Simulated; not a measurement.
# One input on several machines: RPA on PBE0, C3H9Ga, SMILES C[Ga](C)C

All times were clocked for whole runs of the program, start-up included, one run at a time with no other job on the machine: an Arm Neoverse N1 node (56 of its 64 cores, memory capped at 64 GiB); a node with four NVIDIA GB300 Max-Q cards and 144 Grace (Neoverse V2) cores; a node with four NVIDIA GB200 cards and 144 Grace (Neoverse V2) cores; a node with eight NVIDIA H100 80GB cards and 96 AMD EPYC 7R13 cores; an Intel Xeon 6975P-C node (Granite Rapids, 96 cores, 192 hardware threads, 360 GiB). Times and memory are rounded to two significant figures, and ratios are formed from the unrounded values. A row is a single run, so small differences between rows aren't established. System services beside the runs took up to 4 cores (rounded up). Runs with a thread on every core shared the cores with them. Precision is the program's default, which works at lower precision where that pays. Card memory is the largest of readings taken every 0.4 s, so short peaks can be missed, and it isn't given for runs under about 3 s. It shows what a run took, which needn't be the least that it can run in: the program holds more work at once where threads and free memory allow. The program fits or factors the two-electron integrals of a Gaussian basis by default.

Commands are shown without the flags for output files and display.

* atoms: 13
* electrons: 58
* basis: cc-pvqz
* basis functions: 503

The input file:

```yaml
crystal:
  periodic: [false, false, false]
  atoms:
    - { symbol: C, position_ang: [-0.7500, 1.5100, 0.6700] }
    - { symbol: Ga, position_ang: [0.1200, -0.4300, 0.1600] }
    - { symbol: C, position_ang: [1.6900, -0.2500, 0.3500] }
    - { symbol: C, position_ang: [-1.0200, -1.2500, -0.5300] }
    - { symbol: H, position_ang: [-0.5800, 1.9500, -0.3400] }
    - { symbol: H, position_ang: [-0.2000, 2.1100, 1.4300] }
    - { symbol: H, position_ang: [-1.8300, 1.5100, 0.9000] }
    - { symbol: H, position_ang: [1.8800, 0.1700, -0.6600] }
    - { symbol: H, position_ang: [2.0600, -1.2900, 0.3900] }
    - { symbol: H, position_ang: [2.2200, 0.3600, 1.1100] }
    - { symbol: H, position_ang: [-0.8600, -0.8400, -1.5500] }
    - { symbol: H, position_ang: [-0.6400, -2.2900, -0.4900] }
    - { symbol: H, position_ang: [-2.1000, -1.2400, -0.3000] }
basis:
  gaussian: { orbitals: cc-pvqz }
hamiltonian: { xc: pbe0 }
correlation: { method: rpa }
```

| machine share | command | wall time | stage clocks | of them integrals and mean field | outside them | CPU time | SCF iterations | threads | host memory (GiB) | fullest card (GiB) | from the log |
| --- | --- | --- | --- | --- | --- | --- | --- | --- | --- | --- | --- |
| 1 × GB200 | dft run input.yaml --backend cuda --devices 1 | 4.2 s | 3.5 s | 3.4 s | 0.67 s | 3.2 min | 24 | 144 | 2.9 | 9.0 |  |
| 1 × GB300 | dft run input.yaml --backend cuda --devices 1 | 6.3 s | 5.6 s | 5.2 s | 0.74 s | 3.4 min | 24 | 144 | 2.9 | 9.2 |  |
| 2 × GB200 | dft run input.yaml --backend cuda --devices 2 | 4.8 s | 3.5 s | 3.3 s | 1.2 s | 3.2 min | 24 | 144 | 2.9 | 5.8 |  |
| 2 × GB300 | dft run input.yaml --backend cuda --devices 2 | 6.0 s | 4.7 s | 4.5 s | 1.3 s | 3.4 min | 24 | 144 | 3.0 | 5.5 |  |
| 4 × H100 | dft run input.yaml --backend cuda --devices 4 | 6.1 s | 3.6 s | 3.2 s | 2.5 s | 85 s | 24 | 96 | 3.7 | 5.9 |  |
| 56 threads, Neoverse N1 | taskset -c 8-63 dft run input.yaml --threads 56 --backend cpu --max-ram 64GiB | 7.8 s | 7.7 s | 5.7 s | 0.18 s | 5.1 min | 24 | 56 | 3.8 |  |  |
| 96 threads, Xeon 6975P-C | dft run input.yaml --backend cpu | 4.2 s | 4.1 s | 3.3 s | 0.12 s | 4.8 min | 24 | 96 | 4.0 |  | workers unbound |

The stage clocks are the program's own, summed: integrals and mean field (with any wait for a card to open) and correlated steps. Outside them lie the rest of start-up, exit and work without a clock of its own.

SCF iterations count the mean-field evaluations that the program logged over all starts and steps, those after a first convergence included. Correlated methods freeze the cores.

«workers unbound»: the program didn't bind its workers to cores in this run.

Among these rows the slowest by wall time (56 threads, Neoverse N1) takes 1.9 times as long as the fastest (96 threads, Xeon 6975P-C, with 1 × GB200 within 5 %). Up to 41 % of a wall time lies outside the stage clocks (4 × H100), so the wall times show the speed at the clocked work only in part. On the stage clocks alone the slowest (56 threads, Neoverse N1) takes 2.2 times as long as the fastest (2 × GB200, with 1 × GB200 within 5 %). In 7 of these rows the integrals and the mean field take more than half of the clocked time, so the order isn't that of the correlated steps alone.

The gap between 1 × GB300 and 1 × GB200 wasn't traced; the GB300's low double-precision throughput is a possible cause.

Q: How long does the same input take on 1 × H100 (dft run input.yaml --backend cuda --devices 1)?

A: 4.3 s, in 24 SCF iterations, about 3 % more than the time on 1 × GB200 (too small a difference for single runs to establish); peak host memory 3.1 GiB, 8.7 GiB on the fullest card. Of the wall time 3.1 s is on the stage clocks and 1.2 s outside. On the stage clocks alone it is 0.88 times that on 1 × GB200 (3.1 s against 3.5 s). Integrals and mean field take 2.8 s, the correlated steps 0.36 s (against 0.17 s).
